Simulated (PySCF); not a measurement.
# C4H12Co (-2): ligand-field states, part 2 of 2

PySCF 2.14.0. Atoms count from 0.

## (5) Ligand-field states: state-averaged CASSCF (avg hs) in water

What the job is given:

```
{"job": {"kind": "lf", "basis": {"metal": "x2c-TZVPall", "ligand": "x2c-SVPall"}, "nevpt": true, "solvent": "water", "avg": "hs"}, "charge": -2, "metal": "Co", "open_shell": "d7"}
Co     0.000000     0.000000     0.000000
C      2.033231    -0.003518    -0.000000
H      2.566503     0.980148    -0.030197
H      2.475925    -0.518208     0.890023
H      2.476755    -0.576797    -0.852629
C     -2.033231     0.003518     0.000000
H     -2.566503    -0.980148     0.030197
H     -2.476755     0.576797     0.852629
H     -2.475925     0.518208    -0.890023
C     -0.003518     2.033152     0.000000
H      0.545138     2.475835     0.869706
H      0.535028     2.479295    -0.874051
H     -0.990969     2.559447     0.007101
C      0.003518    -2.033152    -0.000000
H     -0.545138    -2.475835    -0.869706
H      0.990969    -2.559447    -0.007101
H     -0.535028    -2.479295     0.874051
```

Method: state-averaged CASSCF of the metal d shell, SC-NEVPT2 on the averaged canonical orbitals, state-interaction spin-orbit coupling.

The log of the run:

```text
basis functions 164, electrons 65, active (7e, 5o)
stage 1: DIIS on the effective Fock matrix, level shift 0.30
cycle   1  E = -1535.5248515697  dE = -1.536e+03  max|g| = 5.197e+00
cycle   2  E = -1542.5847449242  dE = -7.060e+00  max|g| = 3.197e+00
cycle   3  E = -1541.1647953873  dE =  1.420e+00  max|g| = 4.256e+00
cycle   4  E = -1549.5840214277  dE = -8.419e+00  max|g| = 5.562e-01
cycle   5  E = -1549.8462083323  dE = -2.622e-01  max|g| = 1.766e-01
cycle   6  E = -1550.0061184234  dE = -1.599e-01  max|g| = 2.064e-01
cycle   7  E = -1550.0765076857  dE = -7.039e-02  max|g| = 1.542e-01
cycle   8  E = -1550.1292214473  dE = -5.271e-02  max|g| = 1.274e-01
cycle   9  E = -1550.1277465443  dE =  1.475e-03  max|g| = 1.570e-01
cycle  10  E = -1550.1031804652  dE =  2.457e-02  max|g| = 2.042e-01
cycle  11  E = -1550.0967580588  dE =  6.422e-03  max|g| = 2.051e-01
cycle  12  E = -1550.0914508930  dE =  5.307e-03  max|g| = 2.029e-01
cycle  13  E = -1550.1234043140  dE = -3.195e-02  max|g| = 1.235e-01
cycle  14  E = -1550.1321741299  dE = -8.770e-03  max|g| = 1.451e-01
cycle  15  E = -1550.1128575621  dE =  1.932e-02  max|g| = 2.112e-01
stage 2: quasi-Newton rotations from the point of smallest gradient
cycle  17  E = -1550.1568373064  dE = -3.343e-02  max|g| = 1.120e-01
cycle  18  E = -1550.1609141302  dE = -4.077e-03  max|g| = 4.654e-02
cycle  19  E = -1550.1615923853  dE = -6.783e-04  max|g| = 2.716e-03
cycle  20  E = -1550.1616185807  dE = -2.620e-05  max|g| = 1.576e-03
cycle  21  E = -1550.1616272766  dE = -8.696e-06  max|g| = 4.190e-04
cycle  22  E = -1550.1616277250  dE = -4.484e-07  max|g| = 1.611e-04
cycle  23  E = -1550.1616277919  dE = -6.697e-08  max|g| = 4.171e-05
cycle  24  E = -1550.1616277956  dE = -3.637e-09  max|g| = 1.400e-05
cycle  25  E = -1550.1616277966  dE = -9.770e-10  max|g| = 4.428e-06
converged average energy = -1550.1616277966

 mult deg   label        CASSCF/cm-1   NEVPT2/cm-1
   2   1   2Ag                 0.0           0.0
   2   1   2Ag              1552.8        1089.7
   2   1   2Ag              1556.4        1094.9
   4   1   4Ag             -2148.1        7111.9
   4   1   4Ag             -2305.9        7119.4
   4   1   4Ag             -2303.8        7123.2
   4   1   4Ag             -1655.1        8034.0
   2   1   2Ag              9670.8       11179.2
   4   1   4Ag              6972.1       16223.9
   4   1   4Ag              6976.5       16231.0
   2   1   2Ag             15258.3       23040.1
   2   1   2Ag             16546.3       23852.7
   2   1   2Ag             16548.4       23854.2
   2   1   2Ag             19919.3       25830.5
   2   1   2Ag             19078.6       26799.3
   2   1   2Ag             23801.3       27001.0
   2   1   2Ag             19821.3       27259.4
   2   1   2Ag             19823.9       27263.5
   2   1   2Ag             20225.9       28147.6
   2   1   2Ag             24460.0       31257.6
   2   1   2Ag             24460.8       31259.2
   2   1   2Ag             24953.8       31288.3
   2   1   2Ag             24810.0       31626.6
   4   1   4Ag             16390.1       32272.2
   2   1   2Ag             30422.6       35747.9
   2   1   2Ag             30425.6       35752.9
   4   1   4Ag             24694.6       37547.7
   4   1   4Ag             24701.6       37556.0
   2   1   2Ag             36258.7       47515.5
   4   1   4Ag             36572.2       49303.7
   2   1   2Ag             36572.8       50364.2
   2   1   2Ag             36574.6       50366.1
   2   1   2Ag             37902.7       51178.2
   2   1   2Ag             36982.8       51313.4
   2   1   2Ag             39684.3       53055.9
   2   1   2Ag             40038.4       54004.6
   2   1   2Ag             40043.2       54010.3
   2   1   2Ag             40695.4       54797.9
   2   1   2Ag             51093.6       58272.0
   2   1   2Ag             48768.2       58754.3
   2   1   2Ag             48771.9       58759.3
   2   1   2Ag             50510.7       60811.4
   2   1   2Ag             54804.2       64982.5
   2   1   2Ag             54805.0       64983.5
   2   1   2Ag             55360.0       65641.9
   2   1   2Ag             66370.9       70848.6
   2   1   2Ag             72052.7       78168.8
   2   1   2Ag             78855.5       84474.2
   2   1   2Ag             78861.8       84482.6
   2   1   2Ag             82103.8       87797.1

spin-orbit levels / cm-1
      0.00  x2  2Ag 0.87 2Ag 0.06 2Ag 0.06
   1035.09  x2  2Ag 0.50 2Ag 0.49
   1848.45  x2  2Ag 0.43 2Ag 0.43 2Ag 0.13
   6740.93  x2  4Ag 0.45 4Ag 0.27 4Ag 0.25
   6879.79  x2  4Ag 0.33 4Ag 0.29 4Ag 0.28
   7273.62  x2  4Ag 0.61 4Ag 0.29 4Ag 0.06
   7280.07  x2  4Ag 0.54 4Ag 0.21 4Ag 0.15
   7745.26  x2  4Ag 0.49 4Ag 0.22 4Ag 0.22
   7899.87  x2  4Ag 0.50 4Ag 0.18 4Ag 0.18
   8515.31  x2  4Ag 0.78 4Ag 0.09 4Ag 0.09
   8712.41  x2  4Ag 0.75 4Ag 0.12 4Ag 0.11
  11496.60  x2  2Ag 0.99
  16163.87  x2  4Ag 0.50 4Ag 0.49
  16407.46  x2  4Ag 0.51 4Ag 0.48
  16625.39  x2  4Ag 0.51 4Ag 0.48
  16832.37  x2  4Ag 0.50 4Ag 0.49
  23077.37  x2  2Ag 0.79 2Ag 0.10 2Ag 0.10
  23992.01  x2  2Ag 0.50 2Ag 0.49
  24474.50  x2  2Ag 0.38 2Ag 0.38 2Ag 0.20
  26132.77  x2  2Ag 0.95
  26926.97  x2  2Ag 0.65 2Ag 0.17 2Ag 0.16
  27099.33  x2  2Ag 0.88 2Ag 0.04 2Ag 0.04
  27647.37  x2  2Ag 0.46 2Ag 0.44 2Ag 0.09
  27831.72  x2  2Ag 0.34 2Ag 0.33 2Ag 0.33
  28473.67  x2  2Ag 0.98
  31524.58  x2  2Ag 0.54 2Ag 0.43
  31538.15  x2  2Ag 0.50 2Ag 0.40 2Ag 0.08
  31586.32  x2  2Ag 0.91 2Ag 0.04 2Ag 0.04
  31896.36  x2  2Ag 0.99
  32577.38  x2  4Ag 0.96
```

Run time: 14 s. Hardware: 1 thread of Arm Neoverse V1, shared host; peak memory 0.56 GiB.

Key values:

| quantity | value |
| --- | --- |
| spin-orbit constant ζ | 504 cm⁻¹ |

Powder susceptibility:

| T (K) | χT (cm³ K/mol) | μ(eff) |
| --- | --- | --- |
| 2 | 0.847 | 2.60 |
| 20 | 0.864 | 2.63 |
| 100 | 0.940 | 2.74 |
| 300 | 1.126 | 3.00 |

## (6) The runs side by side

From the NEVPT2 states (cm⁻¹; the spread is that of the fitted one-electron ligand-field levels):

| step | setting | ground state | next state | orbital spread | Racah B | ζ | μ(eff), 300 K |
| --- | --- | --- | --- | --- | --- | --- | --- |
| 3 | as given | 2Ag | 2Ag at 1157 | 29980 | 1094 | 499 | 2.95 |
| 4 | basis x2c-TZVPall | 2Ag | 2Ag at 1252 | 28405 | 1084 | 499 | 2.92 |
| 5 | avg hs | 2Ag | 2Ag at 1090 | 28274 | 1085 | 504 | 3.00 |

## (7) Summary of results

This closing draws on all 2 parts.

| quantity | value |
| --- | --- |
| rotational constants (main isotopes) | 3.46, 3.44, 1.80 GHz |
| spin-orbit constant ζ (step 3, state-averaged CASSCF in water) | 499 cm⁻¹ |
| ground multiplicity, μ(eff) at 300 K (step 3, 4 donors at 2.03 Å) | 2, 2.95 μB |
| ground multiplicity, μ(eff) at 300 K (step 4, 4 donors at 2.03 Å) | 2, 2.92 μB |
| ground multiplicity, μ(eff) at 300 K (step 5, 4 donors at 2.03 Å) | 2, 3.00 μB |

Relaxing lowered the energy by 0.464 eV in 15 steps; the close pair that moved most is Co0–C1, from 1.977 to 2.033 Å. No frequency check was run at this level, so the end point may be a saddle. In step 3 the ground spin is not settled: NEVPT2 puts multiplicity 2 lowest, 9295 cm⁻¹ below multiplicity 4, and CASSCF favours 4. In step 3, χT goes from 0.83 at 2 K to 1.09 cm³ K/mol at 300 K, as higher levels fill or mix in. In step 4 the ground spin is not settled: NEVPT2 puts multiplicity 2 lowest, 7976 cm⁻¹ below multiplicity 4, and CASSCF favours 4. In step 5 the ground spin is not settled: NEVPT2 puts multiplicity 2 lowest, 7112 cm⁻¹ below multiplicity 4, and CASSCF favours 4. The spread of the ligand-field levels runs from 28274 cm⁻¹ (avg hs) to 29980 cm⁻¹ (as given); μ(eff) at 300 K: 2.92 to 3.00 μB. The bonding is strongly covalent, and an active space of the metal's shell alone is small for it, so these values are rough.
